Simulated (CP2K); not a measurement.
# CH6O2Sn (SMILES O[CH2][SnH2][OH]) at AM1, part 2 of 2

CP2K 2026.2. Earlier steps stand in the parts before.

**3. The doublet anion at the same level**

molecule.inp reads:

```
&GLOBAL
  PROJECT_NAME molecule
  RUN_TYPE ENERGY_FORCE
  PRINT_LEVEL MEDIUM
&END GLOBAL
&FORCE_EVAL
  METHOD QUICKSTEP
  &DFT
    CHARGE -1
    MULTIPLICITY 2
    LSD T
    &QS
      METHOD AM1
      EPS_DEFAULT 1.0E-10
      &SE
        &COULOMB
          CUTOFF [angstrom] 50
          RC_RANGE [angstrom] 0
        &END COULOMB
        &EXCHANGE
          CUTOFF [angstrom] 50
          RC_RANGE [angstrom] 0
        &END EXCHANGE
      &END SE
    &END QS
    &POISSON
      PERIODIC NONE
      POISSON_SOLVER ANALYTIC
    &END POISSON
    &SCF
      SCF_GUESS ATOMIC
      EPS_SCF 1.0E-07
      MAX_SCF 80
      ADDED_MOS 8
      &DIAGONALIZATION
        ALGORITHM STANDARD
      &END DIAGONALIZATION
      &MIXING
        METHOD DIRECT_P_MIXING
        ALPHA 0.4
      &END MIXING
    &END SCF
    &PRINT
      &MOMENTS
        PERIODIC F
        REFERENCE COM
        MAX_MOMENT 1
      &END MOMENTS
      &MO ON
        ENERGIES T
        OCCUPATION_NUMBERS T
        NDIGITS 6
        &EACH
          QS_SCF 0
        &END EACH
        ADD_LAST NUMERIC
      &END MO
      &HIRSHFELD OFF
      &END HIRSHFELD
    &END PRINT
  &END DFT
  &SUBSYS
    # vacuum box
    &CELL
      ABC 13.3 12.1 11.7
      PERIODIC NONE
    &END CELL
    &COORD
      SCALED T
      O    0.34104925   0.55880083   0.45031581
      C    0.44234248   0.58710000   0.43230556
      Sn   0.53586654   0.46246281   0.51655855
      O    0.67665602   0.50282314   0.48816709
      H    0.29895827   0.61415620   0.41568846
      H    0.46024624   0.66796198   0.46915000
      H    0.46038008   0.58959339   0.34090470
      H    0.51741842   0.33203802   0.46907051
      H    0.53455526   0.46513388   0.65909530
      H    0.70104173   0.49968926   0.41148419
    &END COORD
  &END SUBSYS
  &PRINT
    &FORCES ON
    &END FORCES
  &END PRINT
&END FORCE_EVAL
```

Launch:

```bash
$ OMP_NUM_THREADS=1 cp2k.psmp molecule.inp > molecule.out
```

The program printed:

```text
CP2K| version string:                                       CP2K version 2026.2
 CP2K| Input file name                                              molecule.inp

 GLOBAL| Basis set file name                                           BASIS_SET
 GLOBAL| Potential file name                                           POTENTIAL
 GLOBAL| Coordinate file name                                      __STD_INPUT__
 GLOBAL| Method name                                                        CP2K
 GLOBAL| Project name                                                   molecule
 GLOBAL| Run type                                                   ENERGY_FORCE
 GLOBAL| FFT library                                                       FFTW3
 GLOBAL| Diagonalization library                                       ScaLAPACK
 GLOBAL| Global print level                                               MEDIUM
 GLOBAL| Total number of message passing processes                             1
 GLOBAL| Number of threads for this process                                    1
 GLOBAL| CPU model name                                 Intel(R) Xeon(R) 6975P-C

 CELL| Volume [angstrom^3]:                                          1882.881000
 CELL| Vector a [angstrom]:      13.300     0.000     0.000   |a| =    13.300000
 CELL| Vector b [angstrom]:       0.000    12.100     0.000   |b| =    12.100000
 CELL| Vector c [angstrom]:       0.000     0.000    11.700   |c| =    11.700000
 CELL| Angle (b,c), alpha [degree]:                                    90.000000
 CELL| Angle (a,c), beta  [degree]:                                    90.000000
 CELL| Angle (a,b), gamma [degree]:                                    90.000000
 CELL| Numerically orthorhombic:                                             YES
 CELL| Periodicity                                                          NONE

 GENERATE|  Preliminary Number of Bonds generated:                             0
 GENERATE|  Achieved consistency in connectivity generation.

                                   2008 - 2015

 SEMIEMPIRICAL|                             Coulomb Integral cutoff/taper values
 SEMIEMPIRICAL| Cutoff [a.u.]                                             94.486
 SEMIEMPIRICAL| Taper  [a.u.]                                             94.486
 SEMIEMPIRICAL| Range  [a.u.]                                              0.000

 SEMIEMPIRICAL|                            Exchange Integral cutoff/taper values
 SEMIEMPIRICAL| Cutoff [a.u.]                                             94.486
 SEMIEMPIRICAL| Taper  [a.u.]                                             94.486
 SEMIEMPIRICAL| Range  [a.u.]                                              0.000

 ATOMIC KIND INFORMATION

  1. Atomic kind: O                                     Number of atoms:       2

     Orbital Basis Set                                             Oxygen_STO-6G

       Number of orbital shell sets:                                           2
       Number of orbital shells:                                               2
       Number of primitive Cartesian functions:                               12
       Number of Cartesian basis functions:                                    4
       Number of spherical basis functions:                                    4
       Norm type:                                                              2

     AE Potential information for                                         Oxygen
       Gaussian exponent of the core charge distribution:               3.753049
       Electronic configuration (s p d ...):                       2   4   0   0

  2. Atomic kind: C                                     Number of atoms:       1

     Orbital Basis Set                                             Carbon_STO-6G

       Number of orbital shell sets:                                           2
       Number of orbital shells:                                               2
       Number of primitive Cartesian functions:                               12
       Number of Cartesian basis functions:                                    4
       Number of spherical basis functions:                                    4
       Norm type:                                                              2

     AE Potential information for                                         Carbon
       Gaussian exponent of the core charge distribution:               3.373250
       Electronic configuration (s p d ...):                       2   2   0   0

  3. Atomic kind: Sn                                    Number of atoms:       1

     Orbital Basis Set                                                Tin_STO-6G

       Number of orbital shell sets:                                           2
       Number of orbital shells:                                               2
       Number of primitive Cartesian functions:                               12
       Number of Cartesian basis functions:                                    4
       Number of spherical basis functions:                                    4
       Norm type:                                                              2

     AE Potential information for                                            Tin
       Gaussian exponent of the core charge distribution:               1.005986
       Electronic configuration (s p d ...):                       2   2   0   0

  4. Atomic kind: H                                     Number of atoms:       6

     Orbital Basis Set                                           Hydrogen_STO-6G

       Number of orbital shell sets:                                           1
       Number of orbital shells:                                               1
       Number of primitive Cartesian functions:                                6
       Number of Cartesian basis functions:                                    1
       Number of spherical basis functions:                                    1
       Norm type:                                                              2

     AE Potential information for                                       Hydrogen
       Gaussian exponent of the core charge distribution:              12.500000
       Electronic configuration (s p d ...):                       1   0   0   0

 MOLECULE KIND INFORMATION

 All atoms are their own molecule, skipping detailed information

 TOTAL NUMBERS AND MAXIMUM NUMBERS

  Total number of            - Atomic kinds:                                   4
                             - Atoms:                                         10
                             - Shell sets:                                    14
                             - Shells:                                        14
                             - Primitive Cartesian functions:                 84
                             - Cartesian basis functions:                     22
                             - Spherical basis functions:                     22

  Maximum angular momentum of the orbital basis functions:                     1

 MODULE QUICKSTEP: ATOMIC COORDINATES IN ANGSTROM

   Atom Kind Element         X             Y             Z       Z(eff)     Mass
      1    1 O     8      4.535955      6.761490      5.268695   6.0000  15.9994
      2    2 C     6      5.883155      7.103910      5.057975   4.0000  12.0107
      3    3 Sn   50      7.127025      5.595800      6.043735   4.0000 118.7100
[... 6 lines of this table left out ...]
     10    4 H     1      9.323855      6.046240      4.814365   1.0000   1.0079

 SCF PARAMETERS         Density guess:                                    ATOMIC
                        --------------------------------------------------------
                        max_scf:                                              80
                        max_scf_history:                                       0
                        max_diis:                                              4
                        --------------------------------------------------------
                        eps_scf:                                        1.00E-07
                        eps_scf_history:                                0.00E+00
                        eps_diis:                                       1.00E-01
                        eps_eigval:                                     1.00E-05
                        --------------------------------------------------------
                        level_shift [a.u.]:                             0.000000
                        added MOs                                         8    8
                        --------------------------------------------------------
                        Mixing method:                           DIRECT_P_MIXING
                        --------------------------------------------------------
                        No outer SCF

 PW_GRID| Information for grid number                                          1
 PW_GRID| Cutoff [a.u.]                                                      1.0
 PW_GRID| spherical cutoff:                                                   NO
 PW_GRID|   Bounds   1             -6       5                Points:          12
 PW_GRID|   Bounds   2             -6       5                Points:          12
 PW_GRID|   Bounds   3             -4       4                Points:           9
 PW_GRID| Volume element (a.u.^3)   9.804         Volume (a.u.^3)     12706.3110
 PW_GRID| Grid span                                                    FULLSPACE

 POISSON| Solver                                                        ANALYTIC
 POISSON| Periodicity                                                       NONE

 Extrapolation method: initial_guess

 Spin 1

 Number of electrons:                                                         14
 Number of occupied orbitals:                                                 14
 Number of molecular orbitals:                                                22

 Spin 2

 Number of electrons:                                                         13
 Number of occupied orbitals:                                                 13
 Number of molecular orbitals:                                                21

 Number of orbital functions:                                                 22
 Number of independent orbital functions:                                     22

 SCF WAVEFUNCTION OPTIMIZATION

  Step     Update method      Time    Convergence         Total energy    Change
  ------------------------------------------------------------------------------
     1 P_Mix/Diag. 0.40E+00    0.0     0.44857461       -28.6558088538 -2.87E+01
     2 P_Mix/Diag. 0.40E+00    0.0     0.28380407       -30.5329220637 -1.88E+00
     3 P_Mix/Diag. 0.40E+00    0.0     0.17442286       -31.9018598701 -1.37E+00
     4 P_Mix/Diag. 0.40E+00    0.0     0.10616617       -32.8174542891 -9.16E-01
     5 P_Mix/Diag. 0.40E+00    0.0     0.06655346       -33.4033827172 -5.86E-01
     6 DIIS/Diag.  0.65E-02    0.0     0.05723309       -33.7693426214 -3.66E-01
     7 DIIS/Diag.  0.26E-02    0.0     0.01054424       -34.3447049281 -5.75E-01
     8 DIIS/Diag.  0.41E-02    0.0     0.00456159       -34.3443955885  3.09E-04
     9 DIIS/Diag.  0.28E-02    0.0     0.03603427       -34.3444577975 -6.22E-05
    10 DIIS/Diag.  0.27E-02    0.0     0.00465524       -34.3448668421 -4.09E-04
    11 DIIS/Diag.  0.71E-03    0.0     0.00274764       -34.3449777789 -1.11E-04
    12 DIIS/Diag.  0.58E-03    0.0     0.00879335       -34.3449909889 -1.32E-05
    13 DIIS/Diag.  0.14E-03    0.0     0.00211758       -34.3450125686 -2.16E-05
    14 DIIS/Diag.  0.35E-04    0.0     0.00030373       -34.3450137068 -1.14E-06
    15 DIIS/Diag.  0.17E-04    0.0     0.00010897       -34.3450137867 -7.99E-08
    16 DIIS/Diag.  0.83E-05    0.0     0.00006482       -34.3450138065 -1.98E-08
    17 DIIS/Diag.  0.44E-05    0.0     0.00002774       -34.3450138114 -4.90E-09
    18 DIIS/Diag.  0.32E-05    0.0     0.00002011       -34.3450138124 -9.93E-10
    19 DIIS/Diag.  0.17E-05    0.0     0.00001113       -34.3450138128 -4.03E-10
    20 DIIS/Diag.  0.14E-05    0.0     0.00000547       -34.3450138130 -1.53E-10
    21 DIIS/Diag.  0.11E-05    0.0     0.00000947       -34.3450138130 -5.35E-11
    22 DIIS/Diag.  0.48E-06    0.0     0.00000698       -34.3450138131 -4.34E-11
    23 DIIS/Diag.  0.12E-06    0.0     0.00000074       -34.3450138131 -1.14E-11
    24 DIIS/Diag.  0.86E-07    0.0     0.00000074       -34.3450138131 -6.61E-13
    25 DIIS/Diag.  0.70E-07    0.0     0.00000040       -34.3450138131 -2.77E-13
    26 DIIS/Diag.  0.56E-07    0.0     0.00000067       -34.3450138131 -1.28E-13
    27 DIIS/Diag.  0.53E-07    0.0     0.00000012       -34.3450138131  2.13E-14
    28 DIIS/Diag.  0.43E-07    0.0     0.00000013       -34.3450138131 -9.24E-14
    29 DIIS/Diag.  0.36E-07    0.0     0.00000003       -34.3450138131 -1.42E-14

  *** SCF run converged in    29 steps ***

  Core-core repulsion energy [eV]:                           1511.40799934944403
  Core Hamiltonian energy [eV]:                             -1542.61532669050075
  Two-electron integral energy [eV]:                        -1806.73605417109457
  Electronic energy [eV]:                                   -2445.98335377604781

  Total energy [eV]:                                         -934.57535442660378

  Atomic reference energy [eV]:                               931.34511250432854
  Heat of formation [kcal/mol]:                               -74.49115425915424

 MO| ALPHA EIGENVALUES AND OCCUPATION NUMBERS
 MO|
 MO|  Index      Eigenvalue [a.u.]        Eigenvalue [eV]             Occupation
 MO|      1              -1.206176             -32.821707               1.000000
 MO|      2              -1.073763             -29.218589               1.000000
 MO|      3              -0.779065             -21.199441               1.000000
[... 18 lines of this table left out ...]
 MO|     22               0.421076              11.458074               0.000000
 MO| Sum:                                                              14.000000
 MO| E(Fermi):           -0.047156 a.u.         -1.283182 eV
 MO| Band gap:            0.295988 a.u.          8.054249 eV

 MO| BETA EIGENVALUES AND OCCUPATION NUMBERS
 MO|
 MO|  Index      Eigenvalue [a.u.]        Eigenvalue [eV]             Occupation
 MO|      1              -1.205124             -32.793081               1.000000
 MO|      2              -1.063439             -28.937639               1.000000
 MO|      3              -0.770038             -20.953790               1.000000
[... 17 lines of this table left out ...]
 MO|     21               0.413017              11.238762               0.000000
 MO| Sum:                                                              13.000000
 MO| E(Fermi):           -0.160689 a.u.         -4.372571 eV
 MO| Band gap:            0.395239 a.u.         10.755002 eV

 POPULATION ANALYSIS

 # Atom  Element  Kind  Atomic population (alpha,beta)   Net charge  Spin moment
      1     O        1           3.150856     3.160909    -0.311764    -0.010053
      4     O        1           3.398567     3.315472    -0.714039     0.083095
      2     C        2           2.315607     2.069342    -0.384950     0.246265
[... 6 lines of this table left out ...]
     10     H        4           0.424155     0.426124     0.149721    -0.001969
 # Total charge and spin        14.000000    13.000000    -1.000000

 SE_DIPOLE| Dipole type                                             non-periodic
 SE_DIPOLE| Moment [a.u.]           0.25440971      -0.31591497       0.60987541
 SE_DIPOLE| Moment [Debye]          0.64664492      -0.80297569       1.55014853
 SE_DIPOLE| Derivative [a.u.]       0.00000000       0.00000000       0.00000000

 ENERGY| Total FORCE_EVAL ( QS ) energy [hartree]            -34.345013813085735

 FORCES| Atomic forces [hartree/bohr]
 FORCES|   Atom     x               y               z               |f|
 FORCES|      1  3.34690288E-04 -2.46829162E-03  1.61022019E-03   2.96602262E-03
 FORCES|      2 -1.59865644E-02 -3.68788096E-03  2.46666759E-03   1.65908155E-02
 FORCES|      3 -6.29864732E-02 -2.63925973E-02  1.34654163E-02   6.96073447E-02
[... 7 lines of this table left out ...]
 FORCES| Sum    -1.52655666E-16 -3.53883589E-16  2.35922393E-16
 FORCES| Total atomic force                                       4.51881314E-16

 MEMORY| Estimated peak process memory [MiB]                                 187

 -------------------------------------------------------------------------------
 ----                             MULTIGRID INFO                            ----
 -------------------------------------------------------------------------------
 total grid count     :          1806              cutoff [a.u.]            1.00

 -------------------------------------------------------------------------------
 -                                                                             -
 -                                T I M I N G                                  -
 -                                                                             -
 -------------------------------------------------------------------------------
 SUBROUTINE                       CALLS  ASD         SELF TIME        TOTAL TIME
                                MAXIMUM       AVERAGE  MAXIMUM  AVERAGE  MAXIMUM
 CP2K                                 1  1.0    0.003    0.003    0.072    0.072
 qs_forces                            1  2.0    0.000    0.000    0.065    0.065
 qs_energies                          1  3.0    0.000    0.000    0.063    0.063
 scf_env_do_scf                       1  4.0    0.000    0.000    0.062    0.062
 scf_env_do_scf_inner_loop           29  5.0    0.001    0.001    0.062    0.062
 qs_scf_new_mos                      29  6.0    0.000    0.000    0.047    0.047
 calculate_dm_sparse                 58  7.0    0.000    0.000    0.028    0.028
 cp_dbcsr_plus_fm_fm_t               58  8.0    0.000    0.000    0.027    0.027
 dbcsr_multiply_generic              58  9.0    0.001    0.001    0.020    0.020
 rebuild_ks_matrix                   30  6.9    0.000    0.000    0.012    0.012
 build_se_fock_matrix                30  7.9    0.000    0.000    0.012    0.012
 qs_ks_update_qs_env                 29  6.0    0.000    0.000    0.012    0.012
 make_m2s                           116 10.0    0.001    0.001    0.011    0.011
 build_fock_matrix_coulomb           30  8.9    0.002    0.002    0.009    0.009
 dbcsr_complete_redistribute        174  9.3    0.004    0.004    0.008    0.008
 -------------------------------------------------------------------------------

 -------------------------------------------------------------------------------
```

Run time: 0.95 s. Hardware: 1 thread of Intel Xeon 6975P-C (Granite Rapids), shared host; peak memory 0.19 GiB.

**4. What came out**

What follows sums up all 2 parts.

At AM1:

```
                                                  quantity           value
                             singlet CH6O2Sn: total energy    -34.31263 Eh
                            singlet CH6O2Sn: dipole moment          1.97 D
                              singlet CH6O2Sn: HOMO energy       -10.48 eV
                              singlet CH6O2Sn: LUMO energy        -0.48 eV
                            singlet CH6O2Sn: HOMO–LUMO gap        10.00 eV
singlet CH6O2Sn: heat of formation at this unrelaxed shape  -54.2 kcal/mol
                 singlet CH6O2Sn: largest force on an atom      2.983 eV/Å
                               doublet anion: total energy    -34.34501 Eh
         doublet anion: HOMO energy (highest over α and β)        -1.28 eV
          doublet anion: LUMO energy (lowest over α and β)         6.38 eV
  doublet anion: heat of formation at this unrelaxed shape  -74.5 kcal/mol
                   doublet anion: largest force on an atom      4.448 eV/Å
         vertical electron affinity (to the doublet anion)        0.881 eV
```

What this shows: At fixed nuclei the extra electron is bound by 0.88 eV (85.0 kJ/mol). The largest force (singlet CH6O2Sn) is 2.98 eV/Å: the shape isn't a stationary point for this species at this level. A minimal valence basis can't be trusted even for the sign of an electron affinity.
